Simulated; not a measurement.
# AlCd2: a trial structure relaxed, part 2 of 3

Where does AlCd2 go from the start given, MoSi2 (C11b) type (I4/mmm, No. 139)?

DFT PBE, scalar-relativistic, plane waves, PAW.

### 3 The relaxation

input.yaml

```yaml
crystal:
  lattice:
    - [-1.8339478592, 1.8339478592, 4.498903342]
    - [1.8339478592, -1.8339478592, 4.498903342]
    - [1.8339478592, 1.8339478592, -4.498903342]
  atoms:
    - { symbol: Al, position: [0.0, 0.0, 0.0] }
    - { symbol: Cd, position: [0.665, 0.665, 0.0] }
    - { symbol: Cd, position: [0.335, 0.335, 0.0] }
basis:
  ecutwfc: 420
kpoints:
  mp_grid: { grid: [18, 18, 18] }
hamiltonian:
  xc: pbe
scf:
  occupations: { method: gaussian, width: 0.1 }
output:
  forces: true
  stress: true
  eigenvalues: true
relax:
  adjacent_minimum: "off"
  f_tol: 0.01
  max_steps: 80
  cell: { stress_tol: 0.05 }
```

Started as:

```
dft run input.yaml --threads 1 --pin off --max-ram 2560MiB --backend cpu --events-out ev --progress --plain --runs-dir out
```

The program printed:

```text
Warning: RAYON_NUM_THREADS=1 ignored (pool sized by the plan → 1); use --threads N
basis.fft_grid_basis auto: the FFT boxes are laid along the combinations [[1, 0, 1], [0, 1, 1], [0, 0, 1]] of the cell's own vectors, 3.668, 3.668 and 5.193 Å long. The dense box has 25×25×36 points. Along the cell's own vectors, as sized, it would have 36×36×36, 2.07 times as many. Of the 16 symmetry operations that the crystal satisfies within crystal.symmetry.tolerance (time reversal apart; of a slab, those that keep its plane) the dense box along the cell's own vectors carries 16, and the one as laid loses 12 of those. basis.fft_grid_basis: typed keeps the cell's own vectors: state it where this run's energies or levels are differenced outside the engine with another run's, or held beside a run that keeps those vectors.
Engine: dft, x86_64-unknown-linux-gnu
Pseudopotentials: kind: paw
Pseudopotential: Al, paw, valence charge 3, recommended cutoff 420 eV (normal), Al.paw
Pseudopotential: Cd, paw, valence charge 20, recommended cutoff 420 eV (normal), Cd.paw
Functional definition: PBE
  parameter kappa = 0.804
  parameter beta = 0.06672455060314922
  exchange = pbe_x(kappa = kappa, mu = beta*pi^2/3)
  correlation = pbe_c(beta = beta)
Crystal: 3 atoms, lattice volume = 60.526 Å³
Basis set: ecut = 420 eV, 1203 PW (Γ), FFT grids on a1+a3, a2+a3, a3, exchange–correlation on 50×50×72 points (8 copies of the dense FFT grid, shifted against one another)
Bands: 26, of which v1, the nominal top of the filled ones, is band 22 counted from 1 (21 counted from 0)
Symmetry: 16 space group operations
Space group: I4/mmm (ITA 139), of the structure as read, at distance tolerance 3.9e-5 Å
k-points: 480 of 5832
Non-local potential: Al, projectors of the file, l = 0: 2, l = 1: 2, l = 2: 1
Non-local potential: Cd, projectors of the file, l = 0: 3, l = 1: 2, l = 2: 2, l = 3: 1
PAW form: soft (Blöchl's): semilocal exchange-correlation on the pseudo side does not see the compensation charge
PAW one-centre angular grid: Al, 110 points (default); XC on 64 Gauss nodes
PAW one-centre angular grid: Cd, 590 points (default); XC on 64 Gauss nodes
Initial density: superposition of atomic densities (neutral atoms: chi_scale 0, normalization atom), corrected by the library's trained network
Initial wavefunctions: pseudopotential atomic-orbital guess
Functional: x = pbe(κ = 0.804, μ = 0.2195149727645171), c = pbe(β = 0.06672455060314922)
SCF iter   1: F=—  HF=-17045.864682 eV  |F-HF|=—  |Δ(HF+E_count)|=         —  Δρ=1.14e-3  dr2=1.03e-3  ethr=1.77e-3  ⟨swp⟩=5.5  Hψ=48857  notcnv=0
preconditioner: auto → Kerker (q_TF=auto, 2.577 Å⁻¹)  [metal: Δε(μ)=0.006 eV  Ē_g=11.150 eV  σ=0.100 eV  W_gap=0.04  n_scr=14 (ndim 8)  ℏωp=24.8 eV  f_vac=0.000  D(μ)=1.24/eV (n_scr^D=10)]
SCF iter   2: F=—  HF=-17045.865230 eV  |F-HF|=—  |Δ(HF+E_count)|=   5.48e-4  Δρ=7.30e-4  dr2=4.65e-4  ethr=2.40e-6  ⟨swp⟩=2.3  Hψ=21875  notcnv=0
SCF iter   3: F=—  HF=-17045.865169 eV  |F-HF|=—  |Δ(HF+E_count)|=   6.12e-5  Δρ=1.66e-4  dr2=2.15e-5  ethr=1.08e-6  ⟨swp⟩=2.0  Hψ=14137  notcnv=0
SCF iter   4: F=—  HF=-17045.865140 eV  |F-HF|=—  |Δ(HF+E_count)|=   2.83e-5  Δρ=4.94e-5  dr2=1.56e-6  ethr=5.00e-8  ⟨swp⟩=2.8  Hψ=20020  notcnv=0
iter 5 did not close the SCF: its close was put off for the readings that it lacked (scf_convergence_deferred on its scf_iter line)
SCF iter   5: F=-17045.865140 eV  HF=-17045.865140 eV  |F-HF|=3.20e-9  |Δ(HF+E_count)|=   1.59e-7  Δρ=1.45e-5  dr2=8.42e-8  ethr=3.64e-9  ⟨swp⟩=2.1  Hψ=18568  notcnv=0
SCF iter   6: F=-17045.865140 eV  HF=-17045.865140 eV  |F-HF|=5.40e-9  |Δ(HF+E_count)|=   1.35e-8  Δρ=3.24e-6  dr2=9.74e-9  ethr=1.96e-10  ⟨swp⟩=3.2  Hψ=44250  notcnv=0
SCF 1 converged in 6 iterations: F = -17045.865140 eV  dr2 = 9.74e-9
relax step   1: F+E_penalty+E_count = -17045.86514028 eV  Δ(F+E_penalty+E_count) = +0.000e0 eV  max|allowed force component| = 6.033e-2 eV/Å  Δτ_max = 0.0000 Å  P = +3.872 GPa  Ω = 60.526 Å³  (6 SCF iters, dr2 threshold 1.00e-7 eV, accepted)
Crystal: 3 atoms, lattice volume = 66.236 Å³
Basis set: ecut = 420 eV, 1299 PW (Γ), FFT grids on a1+a3, a2+a3, a3, exchange–correlation on 50×50×72 points (8 copies of the dense FFT grid, shifted against one another)
Initial density: handed on by an earlier stage of this run
Initial wavefunctions: those handed on with the density
iter 1 solved again at ethr=5.92e-5 eV; its pass at ethr=3.10e-3 eV (dr2=2.54e-2 eV) is discarded
SCF iter   1: F=—  HF=-17045.934317 eV  |F-HF|=—  |Δ(HF+E_count)|=         —  Δρ=4.69e-3  dr2=2.58e-2  ethr=5.92e-5  ⟨swp⟩=1.0  Hψ=68515  notcnv=0
preconditioner: auto → Kerker (q_TF=auto, 2.539 Å⁻¹)  [metal: Δε(μ)=0.011 eV  Ē_g=10.839 eV  σ=0.100 eV  W_gap=0.06  n_scr=14 (ndim 8)  ℏωp=23.7 eV  f_vac=0.000  D(μ)=1.09/eV (n_scr^D=2)]
SCF iter   2: F=—  HF=-17045.928064 eV  |F-HF|=—  |Δ(HF+E_count)|=   6.25e-3  Δρ=2.08e-3  dr2=7.11e-3  ethr=5.92e-5  ⟨swp⟩=2.1  Hψ=18933  notcnv=0
SCF iter   3: F=—  HF=-17045.925965 eV  |F-HF|=—  |Δ(HF+E_count)|=   2.10e-3  Δρ=7.50e-4  dr2=8.93e-4  ethr=1.65e-5  ⟨swp⟩=2.0  Hψ=14313  notcnv=0
SCF iter   4: F=—  HF=-17045.925751 eV  |F-HF|=—  |Δ(HF+E_count)|=   2.14e-4  Δρ=2.16e-4  dr2=3.30e-5  ethr=2.08e-6  ⟨swp⟩=2.2  Hψ=18589  notcnv=0
SCF iter   5: F=—  HF=-17045.925755 eV  |F-HF|=—  |Δ(HF+E_count)|=   4.21e-6  Δρ=5.20e-5  dr2=2.21e-6  ethr=7.68e-8  ⟨swp⟩=2.0  Hψ=18869  notcnv=0
SCF iter   6: F=-17045.925755 eV  HF=-17045.925755 eV  |F-HF|=3.94e-9  |Δ(HF+E_count)|=   7.43e-8  Δρ=1.16e-5  dr2=1.11e-7  ethr=6.98e-10  ⟨swp⟩=5.6  Hψ=52649  notcnv=0
SCF 2 converged in 6 iterations: F = -17045.925755 eV  dr2 = 1.11e-7
relax step   2: F+E_penalty+E_count = -17045.92575543 eV  Δ(F+E_penalty+E_count) = -6.062e-2 eV  max|allowed force component| = 6.771e-2 eV/Å  Δτ_max = 0.0141 Å  P = -1.030 GPa  Ω = 66.236 Å³  energy of the carried Pulay correction = -2.042e-3 eV  (6 SCF iters, dr2 threshold 3.00e-7 eV, accepted)
Crystal: 3 atoms, lattice volume = 65.395 Å³
iter 1 solved again at ethr=2.15e-6 eV; its pass at ethr=3.10e-3 eV (dr2=9.23e-4 eV) is discarded
SCF iter   1: F=—  HF=-17045.937245 eV  |F-HF|=—  |Δ(HF+E_count)|=         —  Δρ=1.05e-3  dr2=8.68e-4  ethr=2.15e-6  ⟨swp⟩=2.2  Hψ=67318  notcnv=0
preconditioner: auto → Kerker (q_TF=auto, 2.544 Å⁻¹)  [metal: Δε(μ)=0.005 eV  Ē_g=10.780 eV  σ=0.100 eV  W_gap=0.03  n_scr=14 (ndim 8)  ℏωp=23.9 eV  f_vac=0.000  D(μ)=1.24/eV (n_scr^D=10)]
SCF iter   2: F=—  HF=-17045.937065 eV  |F-HF|=—  |Δ(HF+E_count)|=   1.79e-4  Δρ=5.42e-4  dr2=2.43e-4  ethr=2.02e-6  ⟨swp⟩=2.1  Hψ=18887  notcnv=0
SCF iter   3: F=—  HF=-17045.937027 eV  |F-HF|=—  |Δ(HF+E_count)|=   3.80e-5  Δρ=1.80e-4  dr2=2.68e-5  ethr=5.65e-7  ⟨swp⟩=1.5  Hψ=13565  notcnv=0
SCF iter   4: F=—  HF=-17045.937024 eV  |F-HF|=—  |Δ(HF+E_count)|=   3.40e-6  Δρ=4.05e-5  dr2=1.03e-6  ethr=6.24e-8  ⟨swp⟩=2.1  Hψ=18858  notcnv=0
SCF iter   5: F=-17045.937024 eV  HF=-17045.937024 eV  |F-HF|=1.97e-9  |Δ(HF+E_count)|=   1.81e-7  Δρ=8.78e-6  dr2=3.82e-8  ethr=6.98e-10  ⟨swp⟩=5.1  Hψ=51359  notcnv=0
SCF 3 converged in 5 iterations: F = -17045.937024 eV  dr2 = 3.82e-8
relax step   3: F+E_penalty+E_count = -17045.93702390 eV  Δ(F+E_penalty+E_count) = -1.127e-2 eV  max|allowed force component| = 3.647e-2 eV/Å  Δτ_max = 0.0096 Å  P = -0.494 GPa  Ω = 65.395 Å³  energy of the carried Pulay correction = -1.753e-3 eV  (5 SCF iters, dr2 threshold 3.00e-7 eV, accepted)
Crystal: 3 atoms, lattice volume = 63.826 Å³
Basis set: ecut = 420 eV, 1275 PW (Γ), FFT grids on a1+a3, a2+a3, a3, exchange–correlation on 50×50×72 points (8 copies of the dense FFT grid, shifted against one another)
iter 1 solved again at ethr=2.18e-5 eV; its pass at ethr=3.10e-3 eV (dr2=9.36e-3 eV) is discarded
SCF iter   1: F=—  HF=-17045.962681 eV  |F-HF|=—  |Δ(HF+E_count)|=         —  Δρ=3.77e-3  dr2=9.57e-3  ethr=2.18e-5  ⟨swp⟩=1.9  Hψ=73272  notcnv=0
preconditioner: auto → Kerker (q_TF=auto, 2.554 Å⁻¹)  [metal: Δε(μ)=0.013 eV  Ē_g=10.935 eV  σ=0.100 eV  W_gap=0.07  n_scr=14 (ndim 8)  ℏωp=24.2 eV  f_vac=0.000  D(μ)=1.17/eV (n_scr^D=10)]
SCF iter   2: F=—  HF=-17045.961066 eV  |F-HF|=—  |Δ(HF+E_count)|=   1.62e-3  Δρ=2.13e-3  dr2=3.16e-3  ethr=2.18e-5  ⟨swp⟩=2.0  Hψ=18186  notcnv=0
SCF iter   3: F=—  HF=-17045.960530 eV  |F-HF|=—  |Δ(HF+E_count)|=   5.35e-4  Δρ=6.41e-4  dr2=3.12e-4  ethr=7.34e-6  ⟨swp⟩=1.1  Hψ=12508  notcnv=0
SCF iter   4: F=—  HF=-17045.960487 eV  |F-HF|=—  |Δ(HF+E_count)|=   4.32e-5  Δρ=1.34e-4  dr2=1.44e-5  ethr=7.26e-7  ⟨swp⟩=2.0  Hψ=18873  notcnv=0
SCF iter   5: F=—  HF=-17045.960515 eV  |F-HF|=—  |Δ(HF+E_count)|=   2.83e-5  Δρ=3.48e-5  dr2=6.79e-7  ethr=3.34e-8  ⟨swp⟩=2.0  Hψ=18896  notcnv=0
SCF iter   6: F=-17045.960515 eV  HF=-17045.960515 eV  |F-HF|=3.63e-9  |Δ(HF+E_count)|=   4.86e-8  Δρ=6.71e-6  dr2=3.16e-8  ethr=6.98e-10  ⟨swp⟩=5.1  Hψ=51858  notcnv=0
SCF 4 converged in 6 iterations: F = -17045.960515 eV  dr2 = 3.16e-8
relax step   4: F+E_penalty+E_count = -17045.96051543 eV  Δ(F+E_penalty+E_count) = -2.349e-2 eV  max|allowed force component| = 6.276e-2 eV/Å  Δτ_max = 0.0294 Å  P = +0.773 GPa  Ω = 63.826 Å³  energy of the carried Pulay correction = -1.203e-3 eV  (6 SCF iters, dr2 threshold 3.00e-7 eV, accepted)
Crystal: 3 atoms, lattice volume = 64.249 Å³
Basis set: ecut = 420 eV, 1291 PW (Γ), FFT grids on a1+a3, a2+a3, a3, exchange–correlation on 50×50×72 points (8 copies of the dense FFT grid, shifted against one another)
iter 1 solved again at ethr=1.06e-6 eV; its pass at ethr=3.10e-3 eV (dr2=4.55e-4 eV) is discarded
SCF iter   1: F=—  HF=-17045.963963 eV  |F-HF|=—  |Δ(HF+E_count)|=         —  Δρ=7.50e-4  dr2=4.53e-4  ethr=1.06e-6  ⟨swp⟩=2.1  Hψ=71945  notcnv=0
preconditioner: auto → Kerker (q_TF=auto, 2.552 Å⁻¹)  [metal: Δε(μ)=0.003 eV  Ē_g=10.977 eV  σ=0.100 eV  W_gap=0.02  n_scr=14 (ndim 8)  ℏωp=24.1 eV  f_vac=0.000  D(μ)=1.23/eV (n_scr^D=10)]
SCF iter   2: F=—  HF=-17045.963925 eV  |F-HF|=—  |Δ(HF+E_count)|=   3.78e-5  Δρ=5.14e-4  dr2=2.26e-4  ethr=1.05e-6  ⟨swp⟩=1.0  Hψ=12480  notcnv=0
SCF iter   3: F=—  HF=-17045.963914 eV  |F-HF|=—  |Δ(HF+E_count)|=   1.07e-5  Δρ=6.36e-5  dr2=3.69e-6  ethr=5.26e-7  ⟨swp⟩=2.0  Hψ=13871  notcnv=0
SCF iter   4: F=—  HF=-17045.963914 eV  |F-HF|=—  |Δ(HF+E_count)|=   1.32e-7  Δρ=2.30e-5  dr2=3.58e-7  ethr=8.58e-9  ⟨swp⟩=2.1  Hψ=18913  notcnv=0
SCF iter   5: F=-17045.963914 eV  HF=-17045.963914 eV  |F-HF|=2.99e-9  |Δ(HF+E_count)|=   9.86e-9  Δρ=9.00e-6  dr2=4.48e-8  ethr=6.98e-10  ⟨swp⟩=4.5  Hψ=45159  notcnv=0
SCF 5 converged in 5 iterations: F = -17045.963914 eV  dr2 = 4.48e-8
relax step   5: F+E_penalty+E_count = -17045.96391441 eV  Δ(F+E_penalty+E_count) = -3.399e-3 eV  max|allowed force component| = 2.883e-2 eV/Å  Δτ_max = 0.0006 Å  P = +0.553 GPa  Ω = 64.249 Å³  energy of the carried Pulay correction = -1.352e-3 eV  (5 SCF iters, dr2 threshold 3.00e-7 eV, accepted)
Crystal: 3 atoms, lattice volume = 64.997 Å³
Basis set: ecut = 420 eV, 1307 PW (Γ), FFT grids on a1+a3, a2+a3, a3, exchange–correlation on 50×50×72 points (8 copies of the dense FFT grid, shifted against one another)
iter 1 solved again at ethr=7.80e-7 eV; its pass at ethr=3.10e-3 eV (dr2=3.36e-4 eV) is discarded
SCF iter   1: F=—  HF=-17045.965045 eV  |F-HF|=—  |Δ(HF+E_count)|=         —  Δρ=6.59e-4  dr2=3.98e-4  ethr=7.80e-7  ⟨swp⟩=2.0  Hψ=61790  notcnv=0
preconditioner: auto → Kerker (q_TF=auto, 2.547 Å⁻¹)  [metal: Δε(μ)=0.010 eV  Ē_g=10.935 eV  σ=0.100 eV  W_gap=0.06  n_scr=14 (ndim 8)  ℏωp=23.9 eV  f_vac=0.000  D(μ)=1.23/eV (n_scr^D=10)]
SCF iter   2: F=—  HF=-17045.964941 eV  |F-HF|=—  |Δ(HF+E_count)|=   1.04e-4  Δρ=2.94e-4  dr2=9.47e-5  ethr=7.80e-7  ⟨swp⟩=2.6  Hψ=19229  notcnv=0
SCF iter   3: F=—  HF=-17045.964956 eV  |F-HF|=—  |Δ(HF+E_count)|=   1.53e-5  Δρ=1.02e-4  dr2=9.32e-6  ethr=2.20e-7  ⟨swp⟩=2.8  Hψ=18592  notcnv=0
SCF iter   4: F=-17045.964955 eV  HF=-17045.964955 eV  |F-HF|=5.62e-8  |Δ(HF+E_count)|=   1.89e-6  Δρ=2.24e-5  dr2=2.79e-7  ethr=6.98e-10  ⟨swp⟩=3.3  Hψ=55468  notcnv=0
SCF 6 converged in 4 iterations: F = -17045.964955 eV  dr2 = 2.79e-7
relax step   6: F+E_penalty+E_count = -17045.96495452 eV  Δ(F+E_penalty+E_count) = -1.040e-3 eV  max|allowed force component| = 2.825e-3 eV/Å  Δτ_max = 0.0030 Å  P = -0.027 GPa  Ω = 64.997 Å³  energy of the carried Pulay correction = -1.614e-3 eV  (4 SCF iters, dr2 threshold 3.00e-7 eV, accepted)
Crystal: 3 atoms, lattice volume = 64.967 Å³
iter 1 solved again at ethr=6.27e-9 eV; its pass at ethr=3.10e-3 eV (dr2=2.70e-6 eV) is discarded
SCF iter   1: F=—  HF=-17045.964932 eV  |F-HF|=—  |Δ(HF+E_count)|=         —  Δρ=6.13e-5  dr2=2.30e-6  ethr=6.27e-9  ⟨swp⟩=3.2  Hψ=63788  notcnv=0
preconditioner: auto → Kerker (q_TF=auto, 2.547 Å⁻¹)  [metal: Δε(μ)=0.004 eV  Ē_g=10.924 eV  σ=0.100 eV  W_gap=0.02  n_scr=14 (ndim 8)  ℏωp=23.9 eV  f_vac=0.000  D(μ)=1.23/eV (n_scr^D=10)]
SCF iter   2: F=—  HF=-17045.964972 eV  |F-HF|=—  |Δ(HF+E_count)|=   3.94e-5  Δρ=2.61e-5  dr2=4.96e-7  ethr=5.35e-9  ⟨swp⟩=2.3  Hψ=17881  notcnv=0
SCF iter   3: F=—  HF=-17045.964972 eV  |F-HF|=—  |Δ(HF+E_count)|=   1.10e-7  Δρ=9.67e-6  dr2=8.03e-8  ethr=1.15e-9  ⟨swp⟩=1.9  Hψ=17505  notcnv=0
SCF iter   4: F=—  HF=-17045.964972 eV  |F-HF|=—  |Δ(HF+E_count)|=   1.01e-8  Δρ=2.70e-6  dr2=7.26e-9  ethr=1.87e-10  ⟨swp⟩=2.5  Hψ=18817  notcnv=0
SCF iter   5: F=-17045.964972 eV  HF=-17045.964972 eV  |F-HF|=2.18e-11  |Δ(HF+E_count)|=   1.44e-9  Δρ=6.42e-7  dr2=2.49e-10  ethr=1.59e-11  ⟨swp⟩=4.0  Hψ=41131  notcnv=0
SCF 7 converged in 5 iterations: F = -17045.964972 eV  dr2 = 2.49e-10
relax step   7: F+E_penalty+E_count = -17045.96497167 eV  Δ(F+E_penalty+E_count) = -1.715e-5 eV  max|allowed force component| = 2.541e-4 eV/Å  Δτ_max = 0.0001 Å  P = -0.000 GPa  Ω = 64.967 Å³  energy of the carried Pulay correction = -1.604e-3 eV  (5 SCF iters, dr2 threshold 6.82e-9 eV, accepted)
Basis set: ecut = 420 eV, 1307 PW (Γ), FFT grids on a1+a3, a2+a3, a3, exchange–correlation on 54×54×72 points (8 copies of the dense FFT grid, shifted against one another)
Initial wavefunctions: pseudopotential atomic-orbital guess (no wavefunctions were taken with the density)
iter 1 solved again at ethr=2.41e-8 eV; its pass at ethr=3.10e-3 eV (dr2=1.04e-5 eV) is discarded
SCF iter   1: F=—  HF=-17045.966913 eV  |F-HF|=—  |Δ(HF+E_count)|=         —  Δρ=1.87e-4  dr2=3.23e-6  ethr=2.41e-8  ⟨swp⟩=3.3  Hψ=81372  notcnv=0
SCF iter   2: F=—  HF=-17045.966920 eV  |F-HF|=—  |Δ(HF+E_count)|=   7.26e-6  Δρ=9.83e-5  dr2=8.71e-7  ethr=7.50e-9  ⟨swp⟩=2.0  Hψ=19033  notcnv=0
SCF iter   3: F=—  HF=-17045.966923 eV  |F-HF|=—  |Δ(HF+E_count)|=   2.55e-6  Δρ=6.56e-6  dr2=8.48e-9  ethr=2.02e-9  ⟨swp⟩=2.0  Hψ=18961  notcnv=0
SCF iter   4: F=—  HF=-17045.966923 eV  |F-HF|=—  |Δ(HF+E_count)|=   8.31e-9  Δρ=1.33e-6  dr2=4.05e-10  ethr=1.97e-11  ⟨swp⟩=2.0  Hψ=21836  notcnv=0
SCF iter   5: F=-17045.966923 eV  HF=-17045.966923 eV  |F-HF|=0.00e0  |Δ(HF+E_count)|=  8.08e-10  Δρ=2.04e-7  dr2=1.96e-11  ethr=1.00e-12  ⟨swp⟩=5.8  Hψ=52665  notcnv=0
SCF 8 converged in 5 iterations: F = -17045.966923 eV  dr2 = 1.96e-11
relax step   8: F+E_penalty+E_count = -17045.96692285 eV  Δ(F+E_penalty+E_count) = -1.951e-3 eV  max|allowed force component| = 3.538e-4 eV/Å  Δτ_max = 0.0000 Å  P = +0.021 GPa  Ω = 64.967 Å³  stress off target by 3.99e-2 GPa  SCF on the basis re-selected at this cell (its energy is not comparable with the rows above)  (5 SCF iters)
basis re-selected at this cell: Δ(F+E_penalty+E_count) = -1.951e-3 eV, ΔP = +0.021 GPa vs the last step (what re-selecting the basis moved, of the pressure what is left beyond the Pulay correction that the steps carried, after the strain that the cell walked since its last selection, with what the two solves' SCF thresholds leave and, on support functions, any second-order correction that the steps lacked; it is no measure of the basis error at this ecutwfc). The dense FFT grid was sized anew with the basis: this SCF ran on 27×27×36 points, the steps before it on 25×25×36, so part of this shift can come from that change (see relax.cell in the input reference). This SCF's stress stands 3.99e-2 GPa from its target on what of the cell is left free (relax.cell.stress_tol is 5.00e-2 GPa) and its largest allowed force component is 3.54e-4 eV/Å (relax.f_tol is 1.00e-2 eV/Å): within both
SCF converged after 5 iterations
Free energy (F): -17045.966923 eV
Harris-Foulkes:  -17045.966923 eV  (|F-HF|=0.00e0)
Internal energy: -17045.960755 eV  (E = F + TS)
E sigma→0 (E₀):  -17045.963839 eV
Entropy (-TS):   -0.006167 eV (-2.056 meV/atom)
Fermi energy:    11.591534 eV
--- Per-component energies (eV) ---
  E_band       = -889.355331
  E_kinetic    = 1029.610156
  E_local      = -7153.229284  (includes V_loc(G=0)·N_el)
  E_nonlocal   = 74.130764
  E_hartree    = 3355.454129
  E_xc         = -393.091963
  E_vxc        = -472.157475  (∫ρ·V_xc dr)
  E_paw        = -8630.414467  (= ΣΔE_a)
  E_vpaw       = -1078.617742  (= ΣTr[D̂ρ^β])
  E_aug_tail   = 0.000024  (compensation charges beyond the density's cutoff)
  E_ewald      = -5328.420115
  E_smearing   = -0.006167  (= −TS)
  E_closure    = 0.000000  (closes the sum)
  Σ components = -17045.966923   (vs F -17045.966923, Δ=0.00e0)
--- Forces (eV/Å), atoms counted from 1 ---
  atom   1  Al     0.00000000     0.00000000     0.00000000
  atom   2  Cd     0.00000000    -0.00000000    -0.00035384
  atom   3  Cd     0.00000000     0.00000000     0.00035384
  max |Σ_I F_I| component: 5.20e-18 eV/Å
--- Stress (GPa, compression-positive) ---
        0.039917      -0.000000       0.000000
       -0.000000       0.039917       0.000000
        0.000000      -0.000000      -0.016492
  P = ⅓ Tr σ = 0.0211 GPa (0.211 kbar)
--- Band table (eV; the first three rows and the last of 480) ---
  k-point 0: bands = ["-91.4856", "-91.4812", "-52.5596", "-52.5321", "-52.5321", "-52.5205", "-52.5205", "-52.5187", "2.0913", "2.2783", "2.2971", "2.5079", "2.5079", "2.5448", "2.5905", "2.7131", "2.7131", "2.8202", "3.1014", "11.6231", "12.0243", "14.1132", "14.2467", "14.2467", "14.8478", "14.8478"]
  k-point 1: bands = ["-91.4856", "-91.4812", "-52.5596", "-52.5322", "-52.5319", "-52.5210", "-52.5205", "-52.5186", "2.0922", "2.2737", "2.2895", "2.4974", "2.5296", "2.5374", "2.6508", "2.7143", "2.7167", "2.8263", "3.1086", "11.6926", "12.0194", "13.1666", "13.9473", "14.1174", "14.6144", "15.2747"]
  k-point 2: bands = ["-91.4855", "-91.4813", "-52.5595", "-52.5324", "-52.5310", "-52.5223", "-52.5204", "-52.5184", "2.0637", "2.2569", "2.3218", "2.4709", "2.5227", "2.5687", "2.7180", "2.7205", "2.8358", "2.8403", "3.1278", "11.8732", "11.9404", "12.2821", "13.3582", "13.4455", "14.0613", "16.4138"]
  k-point 479: bands = ["-91.4836", "-91.4832", "-52.5540", "-52.5350", "-52.5350", "-52.5244", "-52.5176", "-52.5176", "1.8647", "2.1740", "2.3577", "2.3577", "2.3636", "2.9112", "2.9160", "2.9688", "2.9688", "3.0333", "4.5993", "5.0527", "11.8475", "11.8475", "13.0633", "15.9014", "19.3154", "20.6062"]
--- Relaxed structure (7 steps of the walk, 7 accepted, 1 SCFs on fresh bases) ---
  F+E_penalty+E_count = -17045.96692285 eV   max|allowed force component| = 3.538e-4 eV/Å   (the final SCF, on the basis selected at the relaxed cell)
  cell:  # Å, volume = 64.9672 Å³
    - [-1.964000287474598, 1.964000287474598, 4.210668277072138]
    - [1.964000287474598, -1.964000287474598, 4.210668277072138]
    - [1.964000287474598, 1.964000287474598, -4.210668277072138]
  atoms:
    - { symbol: Al, position: [8.033084880662871e-21, 8.033084880662481e-21, -5.6145018143396954e-34] }
    - { symbol: Cd, position: [0.6674790063825283, 0.6674790063825283, 4.6355248223992795e-34] }
    - { symbol: Cd, position: [0.3325209936174717, 0.3325209936174717, 2.243066760593319e-34] }
```

It took 2.4 min on 1 thread of Intel Xeon 6975P-C (Granite Rapids), shared host; peak memory 0.84 GiB.

Step by step:

```csv
step,E - E(step 1) (eV/cell),largest force component (eV/Å),pressure (GPa),volume (Å³)
1,0.0000,0.0603,3.87,60.53
2,-0.0606,0.0677,-1.03,66.24
3,-0.0719,0.0365,-0.49,65.40
4,-0.0954,0.0628,0.77,63.83
5,-0.0988,0.0288,0.55,64.25
6,-0.0998,0.0028,-0.03,65.00
7,-0.0998,0.0003,0.00,64.97
8,-0.1018,0.0004,0.02,64.97
```

Step 1 is the start. Step 8 repeats the geometry before it on a plane-wave basis chosen anew for that cell, so its energy need not be comparable with the rows above.

Lengths and angles in the start's conventional setting:

|  | before | after | change |
| --- | --- | --- | --- |
| a (Å) | 3.668 | 3.928 | +7.1 % |
| b (Å) | 3.668 | 3.928 | +7.1 % |
| c (Å) | 8.998 | 8.421 | -6.4 % |
| volume (Å³/atom) | 20.18 | 21.66 | +7.3 % |
| shortest distance (Å) | 2.969 | 2.800 | -5.7 % |
| space group (0.01 Å) | I4/mmm | I4/mmm | same |

Forces and stress were held to the start's 16 operations: a distortion of lower symmetry was not tested.

(Part 2 of 3 ends here.)
